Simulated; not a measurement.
# GaP (SC16): the structure under pressure, part 3 of 4

Aim: for GaP (SC16), follow the structure under pressure.

DFT r2SCAN, scalar-relativistic, plane waves, PAW. Earlier steps stand in the parts before.

### 4 Cell and atoms relaxed at 24 GPa

It takes the final geometry of step 3.

File input.yaml:

```yaml
crystal:
  lattice:
    - [6.3411919336, 0.0, 0.0]
    - [0.0, 6.3411919336, 0.0]
    - [0.0, 0.0, 6.3411919336]
  atoms:
    - { symbol: Ga, position: [0.1075669801, 0.1075669801, 0.1075669801] }
    - { symbol: Ga, position: [0.8924330199, 0.8924330199, 0.8924330199] }
    - { symbol: Ga, position: [0.3924330199, 0.8924330199, 0.6075669801] }
    - { symbol: Ga, position: [0.6075669801, 0.1075669801, 0.3924330199] }
    - { symbol: Ga, position: [0.6075669801, 0.3924330199, 0.8924330199] }
    - { symbol: Ga, position: [0.3924330199, 0.6075669801, 0.1075669801] }
    - { symbol: Ga, position: [0.8924330199, 0.6075669801, 0.3924330199] }
    - { symbol: Ga, position: [0.1075669801, 0.3924330199, 0.6075669801] }
    - { symbol: P, position: [0.5988515656, 0.5988515656, 0.5988515656] }
    - { symbol: P, position: [0.4011484344, 0.4011484344, 0.4011484344] }
    - { symbol: P, position: [0.9011484344, 0.4011484344, 0.0988515656] }
    - { symbol: P, position: [0.0988515656, 0.5988515656, 0.9011484344] }
    - { symbol: P, position: [0.0988515656, 0.9011484344, 0.4011484344] }
    - { symbol: P, position: [0.9011484344, 0.0988515656, 0.5988515656] }
    - { symbol: P, position: [0.4011484344, 0.0988515656, 0.9011484344] }
    - { symbol: P, position: [0.5988515656, 0.9011484344, 0.0988515656] }
scf:
  occupations: { method: gaussian, width: 0.03 }
output:
  forces: true
  stress: true
  eigenvalues: true
hamiltonian:
  xc: r2scan
basis:
  ecutwfc: 500
kpoints:
  mp_grid: { grid: [6, 6, 6] }
relax:
  f_tol: 0.005
  max_steps: 60
  cell: { stress_tol: 0.05, p_target: 24 }
```

Launch:

```console
> dft run input.yaml --threads 4 --pin off --max-ram 10240MiB --backend cpu --events-out ev --progress --plain --runs-dir out
```

What it wrote:

```text
Warning: RAYON_NUM_THREADS=4 ignored (pool sized by the plan → 4); use --threads N
Engine: dft, aarch64-unknown-linux-gnu
Pseudopotentials: kind: paw
Pseudopotential: Ga, paw, valence charge 13, recommended cutoff 500 eV (meta_gga), Ga.paw
Pseudopotential: P, paw, valence charge 5, recommended cutoff 500 eV (meta_gga), P.paw
Functional definition: r2SCAN
  parameter k0 = 0.174
  parameter k1 = 0.065
  parameter a1 = 4.9479
  exchange = r2scan_x(k0 = k0, k1 = k1, a1 = a1)
  correlation = r2scan_c
Crystal: 16 atoms, lattice volume = 254.984 Å³
Basis set: ecut = 500 eV, 6451 PW (Γ), exchange–correlation on 192×192×192 points (64 copies of the dense FFT grid, shifted against one another)
Bands: 88, of which v1, the nominal top of the filled ones, is band 72 counted from 1 (71 counted from 0)
Symmetry: 24 space group operations
Space group: Pa-3 (ITA 205), of the structure as read, at distance tolerance 6.3e-5 Å
k-points: 24 of 216
Non-local potential: Ga, projectors of the file, l = 0: 2, l = 1: 2, l = 2: 3, l = 3: 1
Non-local potential: P, projectors of the file, l = 0: 2, l = 1: 2, l = 2: 2
PAW form: soft (Blöchl's): semilocal exchange-correlation on the pseudo side does not see the compensation charge
PAW frozen core: Ga, regenerated for the run's functional (the file was generated under x = pbe(κ = 0.804, μ = 0.2195149727645171), c = pbe(β = 0.06672455060314922))
PAW frozen core: P, regenerated for the run's functional (the file was generated under x = pbe(κ = 0.804, μ = 0.2195149727645171), c = pbe(β = 0.06672455060314922))
PAW one-centre angular grid: Ga, 590 points (default); XC on 160 Gauss nodes
PAW one-centre angular grid: P, 302 points (default); XC on 160 Gauss nodes
Initial density: superposition of atomic densities (neutral atoms: chi_scale 0, normalization atom), corrected by the library's trained network
Initial wavefunctions: pseudopotential atomic-orbital guess
Functional: x = r2scan, c = r2scan; τ floored in thin density (d = 2e-4 eV/Å³)
SCF iter   1: F=—  HF=-36394.701874 eV  |F-HF|=—  |Δ(HF+E_count)|=         —  Δρ=1.09e-2  dr2=2.54e-1  dr2_τ=1.06e-1  ethr=1.77e-3  ⟨swp⟩=8.3  Hψ=9732  notcnv=0  defer=27
preconditioner: auto → Kerker (q_TF=auto, 2.480 Å⁻¹)  [metal: Δε(μ)=0.020 eV  Ē_g=14.827 eV  σ=0.030 eV  W_gap=0.35  n_scr=80 (ndim 8)  ℏωp=27.9 eV  f_vac=0.000  D(μ)=3.43/eV (n_scr^D=18)]
SCF iter   2: F=—  HF=-36394.912826 eV  |F-HF|=—  |Δ(HF+E_count)|=   2.11e-1  Δρ=4.41e-3  dr2=4.61e-2  dr2_τ=1.04e-3  ethr=1.76e-4  ⟨swp⟩=3.0  Hψ=4432  notcnv=0  defer=248
preconditioner: auto → Resta (q_TF=auto, 2.480 Å⁻¹)  ε∞=4.6  [insulator: Δε(μ)=0.044 eV  Ē_g=14.662 eV  σ=0.030 eV  W_gap=0.71  n_scr=80 (ndim 8)  ℏωp=27.9 eV  f_vac=0.000  D(μ)=2.60/eV (n_scr^D=6)  ε∞_Penn≈4.6]
SCF iter   3: F=—  HF=-36394.903468 eV  |F-HF|=—  |Δ(HF+E_count)|=   9.36e-3  Δρ=2.81e-3  dr2=1.70e-2  dr2_τ=3.00e-4  ethr=3.20e-5  ⟨swp⟩=2.0  Hψ=3582  notcnv=0  defer=248
SCF iter   4: F=—  HF=-36394.901165 eV  |F-HF|=—  |Δ(HF+E_count)|=   2.30e-3  Δρ=4.47e-4  dr2=4.17e-4  dr2_τ=2.03e-5  ethr=1.18e-5  ⟨swp⟩=3.0  Hψ=3728  notcnv=0  defer=248
SCF iter   5: F=—  HF=-36394.901541 eV  |F-HF|=—  |Δ(HF+E_count)|=   3.76e-4  Δρ=1.58e-4  dr2=5.17e-5  dr2_τ=1.80e-6  ethr=2.90e-7  ⟨swp⟩=2.0  Hψ=3558  notcnv=0  defer=248
SCF iter   6: F=—  HF=-36394.901677 eV  |F-HF|=—  |Δ(HF+E_count)|=   1.36e-4  Δρ=2.04e-5  dr2=6.01e-7  dr2_τ=1.45e-7  ethr=3.59e-8  ⟨swp⟩=3.0  Hψ=4165  notcnv=0  defer=248
SCF iter   7: F=—  HF=-36394.901679 eV  |F-HF|=—  |Δ(HF+E_count)|=   1.62e-6  Δρ=6.34e-6  dr2=1.07e-7  dr2_τ=3.04e-9  ethr=6.94e-11  ⟨swp⟩=12.9  Hψ=11635  notcnv=0
SCF iter   8: F=-36394.901679 eV  HF=-36394.901679 eV  |F-HF|=3.20e-9  |Δ(HF+E_count)|=   7.05e-8  Δρ=1.15e-6  dr2=2.26e-9  dr2_τ=1.15e-10  ethr=6.94e-11  ⟨swp⟩=4.5  Hψ=6390  notcnv=0
SCF 1 converged in 8 iterations: F = -36394.901679 eV  dr2 = 2.26e-9
relax step   1: F+E_penalty+E_count = -36394.90167875 eV  Δ(F+E_penalty+E_count) = +0.000e0 eV  max|allowed force component| = 1.077e-3 eV/Å  Δτ_max = 0.0000 Å  P = +17.992 GPa  Ω = 254.984 Å³  (8 SCF iters, dr2 threshold 1.00e-7 eV, accepted)
[... 13 lines left out ...]
relax step   2: F+E_penalty+E_count = -36393.70046303 eV  Δ(F+E_penalty+E_count) = +1.201e0 eV  max|allowed force component| = 5.996e-2 eV/Å  Δτ_max = 0.0071 Å  P = +23.854 GPa  Ω = 245.686 Å³  energy of the carried Pulay correction = +3.160e-3 eV  (6 SCF iters, dr2 threshold 1.60e-6 eV, accepted)
[... 10 lines left out ...]
relax step   3: F+E_penalty+E_count = -36393.61836934 eV  Δ(F+E_penalty+E_count) = +8.209e-2 eV  max|allowed force component| = 3.512e-2 eV/Å  Δτ_max = 0.0039 Å  P = +24.128 GPa  Ω = 245.112 Å³  energy of the carried Pulay correction = +3.359e-3 eV  (6 SCF iters, dr2 threshold 2.25e-7 eV, accepted)
[... 10 lines left out ...]
relax step   4: F+E_penalty+E_count = -36393.62464657 eV  Δ(F+E_penalty+E_count) = -6.277e-3 eV  max|allowed force component| = 1.411e-2 eV/Å  Δτ_max = 0.0049 Å  P = +23.872 GPa  Ω = 245.141 Å³  energy of the carried Pulay correction = +3.349e-3 eV  (6 SCF iters, dr2 threshold 7.71e-8 eV, accepted)
[... 9 lines left out ...]
relax step   5: F+E_penalty+E_count = -36393.60263065 eV  Δ(F+E_penalty+E_count) = +2.202e-2 eV  max|allowed force component| = 6.872e-4 eV/Å  Δτ_max = 0.0011 Å  P = +24.000 GPa  Ω = 244.993 Å³  energy of the carried Pulay correction = +3.401e-3 eV  (5 SCF iters, dr2 threshold 4.11e-8 eV, accepted)
[... 9 lines left out ...]
relax step   6: F+E_penalty+E_count = -36393.59949692 eV  Δ(F+E_penalty+E_count) = +3.134e-3 eV  max|allowed force component| = 7.274e-4 eV/Å  Δτ_max = 0.0000 Å  P = +23.991 GPa  Ω = 244.993 Å³  stress off target by 8.65e-3 GPa  SCF on the basis re-selected at this cell (its energy is not comparable with the rows above)  (6 SCF iters)
basis re-selected at this cell: Δ(F+E_penalty+E_count) = +3.134e-3 eV, ΔP = -0.009 GPa vs the last step (what re-selecting the basis moved, of the pressure what is left beyond the Pulay correction that the steps carried, after the strain that the cell walked since its last selection, with what the two solves' SCF thresholds leave and, on support functions, any second-order correction that the steps lacked; it is no measure of the basis error at this ecutwfc). This SCF's stress stands 8.65e-3 GPa from its target on what of the cell is left free (relax.cell.stress_tol is 5.00e-2 GPa) and its largest allowed force component is 7.27e-4 eV/Å (relax.f_tol is 5.00e-3 eV/Å): within both
SCF converged after 6 iterations
Free energy (F): -36393.599497 eV
Harris-Foulkes:  -36393.599497 eV  (|F-HF|=2.18e-11)
Internal energy: -36393.599256 eV  (E = F + TS)
E sigma→0 (E₀):  -36393.599376 eV
Entropy (-TS):   -0.000241 eV (-0.015 meV/atom)
Fermi energy:    11.728615 eV
--- Per-component energies (eV) ---
  E_band       = -34.525420
  E_kinetic    = 1539.165856
  E_local      = -15788.829064  (includes V_loc(G=0)·N_el)
  E_nonlocal   = 3667.083464
  E_hartree    = 7475.699728
  E_xc         = -996.313509
  E_vxc        = -1039.486702  (∫ρ·V_xc dr)
  E_paw        = -20610.978683  (= ΣΔE_a)
  E_vpaw       = -3414.359179  (= ΣTr[D̂ρ^β])
  E_aug_tail   = -0.000352  (compensation charges beyond the density's cutoff)
  E_vtau       = 50.501467  (kinetic-family band-sum trace: ∫τ·v_τ [+ j·A + Jᵃ·Aᵃ] dr)
  E_ewald      = -11673.475399
  E_core_change = -5.951296  (= ΣΔE_core)
  E_smearing   = -0.000241  (= −TS)
  E_closure    = -0.000000  (closes the sum)
  Σ components = -36393.599497   (vs F -36393.599497, Δ=0.00e0)
--- Forces (eV/Å), atoms counted from 1 ---
  atom   1  Ga    -0.00072740    -0.00072740    -0.00072740
  atom   2  Ga     0.00072740     0.00072740     0.00072740
  atom   3  Ga     0.00072740     0.00072740    -0.00072740
  atom   4  Ga    -0.00072740    -0.00072740     0.00072740
  atom   5  Ga    -0.00072740     0.00072740     0.00072740
  atom   6  Ga     0.00072740    -0.00072740    -0.00072740
  atom   7  Ga     0.00072740    -0.00072740     0.00072740
  atom   8  Ga    -0.00072740     0.00072740    -0.00072740
  atom   9  P      0.00055997     0.00055997     0.00055997
  atom  10  P     -0.00055997    -0.00055997    -0.00055997
  atom  11  P     -0.00055997    -0.00055997     0.00055997
  atom  12  P      0.00055997     0.00055997    -0.00055997
  atom  13  P      0.00055997    -0.00055997    -0.00055997
  atom  14  P     -0.00055997     0.00055997     0.00055997
  atom  15  P     -0.00055997     0.00055997    -0.00055997
  atom  16  P      0.00055997    -0.00055997     0.00055997
  max |Σ_I F_I| component: 8.57e-18 eV/Å
--- Stress (GPa, compression-positive) ---
       23.991346       0.000000      -0.000000
        0.000000      23.991346      -0.000000
       -0.000000      -0.000000      23.991346
  P = ⅓ Tr σ = 23.9913 GPa (239.913 kbar)
--- Band table (eV; the first three rows and the last of 24) ---
  k-point 0: bands = ["-4.9599", "-4.6795", "-4.6795", "-4.6795", "-4.4470", "-4.4470", "-4.4470", "-4.3849", "-4.3849", "-4.3849", "-4.3211", "-4.3211", "-4.3211", "-4.3066", "-4.3066", "-4.3066", "-4.2829", "-4.2829", "-4.2559", "-4.2559", "-4.2403", "-4.2403", "-4.2403", "-4.2227", "-4.2227", "-4.2227", "-4.2213", "-4.2213", "-4.1448", "-4.1145", "-4.0288", "-4.0288", "-4.0288", "-3.9921", "-3.9921", "-3.9921", "-3.9917", "-3.9917", "-3.9801", "-3.9801", "-3.9801", "-2.0630", "-2.0630", "-2.0630", "0.1022", "0.1022", "0.1022", "0.8569", "3.0736", "3.0736", "3.0736", "3.7415", "3.7415", "3.7415", "4.9029", "5.1557", "5.1557", "5.8728", "5.8728", "5.8728", "6.6957", "6.6957", "6.6957", "8.0890", "8.0890", "8.0890", "9.3086", "9.3086", "10.8069", "11.1285", "12.1870", "12.1870", "12.1870", "14.4125", "14.4125", "14.4125", "14.6863", "14.6863", "14.6863", "15.1164", "15.1164", "15.1164", "15.3923", "15.6379", "15.6379", "15.6379", "16.3771", "16.3771"]
[... 3 lines left out ...]
--- Relaxed structure (5 steps of the walk, 5 accepted, 1 SCFs on fresh bases) ---
  F+E_penalty+E_count = -36393.59949692 eV   max|allowed force component| = 7.274e-4 eV/Å   (the final SCF, on the basis selected at the relaxed cell)
  cell:  # Å, volume = 244.9926 Å³
    - [6.25726188701882, -2.5578757073892976e-34, -2.5679065925163143e-34]
    - [-1.2829502077454555e-33, 6.25726188701882, 4.454607850153659e-52]
    - [-2.5679065925163143e-34, 0.0, 6.25726188701882]
  atoms:
    - { symbol: Ga, position: [0.10888539657296546, 0.10888539657296546, 0.10888539657296546] }
    - { symbol: Ga, position: [0.8911146034270345, 0.8911146034270345, 0.8911146034270345] }
    - { symbol: Ga, position: [0.39111460342703463, 0.8911146034270345, 0.6088853965729655] }
    - { symbol: Ga, position: [0.6088853965729655, 0.10888539657296546, 0.39111460342703463] }
    - { symbol: Ga, position: [0.6088853965729655, 0.39111460342703463, 0.8911146034270345] }
    - { symbol: Ga, position: [0.39111460342703463, 0.6088853965729655, 0.10888539657296546] }
    - { symbol: Ga, position: [0.8911146034270345, 0.6088853965729655, 0.39111460342703463] }
    - { symbol: Ga, position: [0.10888539657296546, 0.39111460342703463, 0.6088853965729655] }
    - { symbol: P, position: [0.6000408444077368, 0.6000408444077368, 0.6000408444077368] }
    - { symbol: P, position: [0.3999591555922632, 0.3999591555922632, 0.3999591555922632] }
    - { symbol: P, position: [0.8999591555922635, 0.3999591555922632, 0.10004084440773671] }
    - { symbol: P, position: [0.10004084440773671, 0.6000408444077368, 0.8999591555922635] }
    - { symbol: P, position: [0.10004084440773671, 0.8999591555922635, 0.3999591555922632] }
    - { symbol: P, position: [0.8999591555922635, 0.1000408444077367, 0.6000408444077368] }
    - { symbol: P, position: [0.3999591555922632, 0.10004084440773671, 0.8999591555922635] }
    - { symbol: P, position: [0.6000408444077368, 0.8999591555922635, 0.1000408444077367] }
```

Wall time 1.9 min (4 threads of Arm Neoverse V1, shared host); peak memory 1.6 GiB.

Relaxation path:

```
step  energy from step 1 (eV/cell)  largest force component (eV/Å)  pressure (GPa)  volume (Å³)
   1                        0.0000                          0.0011           17.99       254.98
   2                        1.2012                          0.0600           23.85       245.69
   3                        1.2833                          0.0351           24.13       245.11
   4                        1.2770                          0.0141           23.87       245.14
   5                        1.2990                          0.0007           24.00       244.99
   6                        1.3022                          0.0007           23.99       244.99
```

Step 1 is the start. Step 6 repeats the geometry before it on a plane-wave basis chosen anew for that cell, so its energy need not be comparable with the rows above.

«Before» is this run's own start.

|  | before | after | change |
| --- | --- | --- | --- |
| a (Å) | 6.341 | 6.257 | -1.3 % |
| b (Å) | 6.341 | 6.257 | -1.3 % |
| c (Å) | 6.341 | 6.257 | -1.3 % |
| volume (Å³/atom) | 15.94 | 15.31 | -3.9 % |
| shortest distance (Å) | 2.171 | 2.168 | -0.1 % |
| space group (0.01 Å) | Pa-3 | Pa-3 | same |

The run keeps the 24 symmetry operations of the start, so it could not have lowered the symmetry.

[end of part 3 of 4]
